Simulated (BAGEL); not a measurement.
# ROHF/cc-pVTZ (density fitting with qzvpp-jkfit) run of SiH3Se (SMILES [SiH2][SeH])

Aim: the energy change on altering one bond length of SiH3Se at ROHF/cc-pVTZ (density fitting with qzvpp-jkfit), from 2 runs. 

Program for the calculation: BAGEL 1.2.2.

2 further runs of the same task are left out: 2 that didn't finish.

## (1) Starting point

SiH3Se: 5 atoms, total charge 0, spin state doublet. As SMILES, `[SiH2][SeH]`. The coordinates come from a PBE0-D4/def2-TZVP relaxation. This is one conformer, not always the lowest.

Bond lengths: Si1–Se2 2.272 Å, Si1–H3 1.492 Å, Si1–H4 1.489 Å, Se2–H5 1.469 Å. Angles: Si1–Se2–H5 93.1°, Se2–Si1–H3 111.1°, Se2–Si1–H4 104.9°, H3–Si1–H4 110.2°.

## (2) A single-point energy at ROHF/cc-pVTZ (density fitting with qzvpp-jkfit)

calc.json reads:

```json
{ "bagel": [

{
  "title": "molecule",
  "basis": "cc-pvtz.json",
  "df_basis": "qzvpp-jkfit",
  "angstrom": "true",
  "geometry": [
    { "atom": "Si", "xyz": [       0.060900,      -0.791800,       0.205800 ] },
    { "atom": "Se", "xyz": [       0.776600,       1.182400,      -0.661900 ] },
    { "atom": "H", "xyz": [      -1.304300,      -0.656200,       0.791600 ] },
    { "atom": "H", "xyz": [       0.034200,      -1.731400,      -0.948800 ] },
    { "atom": "H", "xyz": [       0.482600,       1.923300,       0.572000 ] }
  ]
},

{ "title": "rohf", "nopen": 1 },

{ "title": "print", "file": "orbitals.molden", "orbitals": "true" }

]}
```

The basis set cc-pVTZ is read from a file made from the Basis Set Exchange's data (not shown).

The run is started by

```sh
BAGEL_NUM_THREADS=1 BAGEL calc.json > calc.out
```

Output:

```text
* using 1 threads per process

  ===============================================================
  ===============================================================

  *** Geometry ***

  { "atom" : "Si", "xyz" : [      0.115084,     -1.496285,      0.388906 ] },
  { "atom" : "Se", "xyz" : [      1.467561,      2.234412,     -1.250810 ] },
  { "atom" : "H", "xyz" : [     -2.464770,     -1.240038,      1.495907 ] },
  { "atom" : "H", "xyz" : [      0.064629,     -3.271872,     -1.792972 ] },
  { "atom" : "H", "xyz" : [      0.911982,      3.634510,      1.080923 ] },

  Number of auxiliary basis functions:      448

  Since a DF basis is specified, we compute 2- and 3-index integrals:
    o Being stored without compression. Storage requirement is 0.051 GB

  Number of basis functions:      119
  Number of electrons      :       51

    * METHOD: MOLECULE                             0.33

  *** Open-shell HF ***

  === Nuclear Repulsion ===
   147.9373732734

      * DIIS with orbital gradients will be used.

  === ROHF iteration (cc-pvtz.json) ===
      0      -2690.51373678          0.01240984           0.22
      1      -2690.55298724          0.00451875           0.21
      2      -2690.56006680          0.00200303           0.20
      3      -2690.56222747          0.00098058           0.19
      4      -2690.56291789          0.00031791           0.20
      5      -2690.56309746          0.00006994           0.21
      6      -2690.56317770          0.00002424           0.21
      7      -2690.56318789          0.00000942           0.21
      8      -2690.56318948          0.00000179           0.21
      9      -2690.56319006          0.00000071           0.21
     10      -2690.56319020          0.00000030           0.21
     11      -2690.56319020          0.00000011           0.20
     12      -2690.56319022          0.00000005           0.21
     13      -2690.56319022          0.00000002           0.20
     14      -2690.56319022          0.00000001           0.21
    * SCF iteration converged.

    * S^2 (ROHF) is 0.7500

    * Permanent dipole moment:
           (    0.138976,     0.147547,    -0.342997) a.u.

    * METHOD: ROHF                                 3.41

    * METHOD: PRINT                                0.02

  ===============================================================
```

It took 4.2 s on 1 thread of Intel Xeon 6975P-C (Granite Rapids), shared host; peak memory 0.16 GiB.

## (3) The distorted shape

calc.json reads:

```json
{ "bagel": [

{
  "title": "molecule",
  "basis": "cc-pvtz.json",
  "df_basis": "qzvpp-jkfit",
  "angstrom": true,
  "geometry": [
    { "atom": "Si", "xyz": [      -0.046469,      -1.087969,       0.335972 ] },
    { "atom": "Se", "xyz": [       0.776600,       1.182400,      -0.661900 ] },
    { "atom": "H", "xyz": [      -1.411669,      -0.952369,       0.921772 ] },
    { "atom": "H", "xyz": [      -0.073169,      -2.027569,      -0.818628 ] },
    { "atom": "H", "xyz": [       0.482600,       1.923300,       0.572000 ] }
  ]
},

{
  "title": "rohf",
  "nopen": 1
},

{
  "title": "print",
  "file": "orbitals.molden",
  "orbitals": true
}

]}
```

The basis set cc-pVTZ is read from a file made from the Basis Set Exchange's data (not shown).

The run is started by

```sh
BAGEL_NUM_THREADS=1 BAGEL calc.json > calc.out
```

Output:

```text
* using 1 threads per process

  ===============================================================
  ===============================================================

  *** Geometry ***

  { "atom" : "Si", "xyz" : [     -0.087814,     -2.055963,      0.634895 ] },
  { "atom" : "Se", "xyz" : [      1.467561,      2.234412,     -1.250810 ] },
  { "atom" : "H", "xyz" : [     -2.667668,     -1.799717,      1.741897 ] },
  { "atom" : "H", "xyz" : [     -0.138269,     -3.831550,     -1.546983 ] },
  { "atom" : "H", "xyz" : [      0.911982,      3.634510,      1.080923 ] },

  Number of auxiliary basis functions:      448

  Since a DF basis is specified, we compute 2- and 3-index integrals:
    o Being stored without compression. Storage requirement is 0.051 GB

  Number of basis functions:      119
  Number of electrons      :       51

    * METHOD: MOLECULE                             0.31

  *** Open-shell HF ***

  === Nuclear Repulsion ===
   132.1371870589

      * DIIS with orbital gradients will be used.

  === ROHF iteration (cc-pvtz.json) ===
      0      -2690.49276456          0.01268602           0.23
      1      -2690.53446781          0.00519035           0.23
      2      -2690.54255461          0.00249328           0.20
      3      -2690.54494953          0.00113682           0.21
      4      -2690.54590472          0.00033859           0.20
      5      -2690.54617092          0.00011030           0.21
      6      -2690.54623792          0.00003352           0.21
      7      -2690.54625751          0.00001572           0.20
      8      -2690.54625935          0.00000480           0.20
      9      -2690.54626014          0.00000219           0.20
     10      -2690.54626012          0.00000103           0.20
     11      -2690.54626003          0.00000051           0.20
     12      -2690.54625998          0.00000024           0.20
     13      -2690.54625997          0.00000007           0.20
     14      -2690.54625997          0.00000003           0.21
     15      -2690.54625998          0.00000002           0.21
     16      -2690.54625998          0.00000001           0.20
    * SCF iteration converged.

    * S^2 (ROHF) is 0.7500

    * Permanent dipole moment:
           (    0.286702,     0.567366,    -0.495793) a.u.

    * METHOD: ROHF                                 3.88

    * METHOD: PRINT                                0.02

  ===============================================================
```

It took 4.5 s on 1 thread of Intel Xeon 6975P-C (Granite Rapids), shared host; peak memory 0.15 GiB.

## (4) Outcome

Level: ROHF/cc-pVTZ (density fitting with qzvpp-jkfit).

| quantity | value |
| --- | --- |
| first shape: total energy | -2690.56319 Eh |
| first shape: dipole moment | 1.01 D |
| first shape: ⟨S²⟩ | 0.750 |
| distorted shape: total energy | -2690.54626 Eh |
| distorted shape: dipole moment | 2.05 D |
| distorted shape: ⟨S²⟩ | 0.750 |
| energy change with the Si1–Se2 bond stretched from 2.272 to 2.613 Å | 0.461 eV |

What this shows: With the Si1–Se2 bond stretched from 2.272 to 2.613 Å the energy rises by 0.46 eV (10.6 kcal/mol). The first shape isn't relaxed at this level, so the change isn't measured from a minimum.
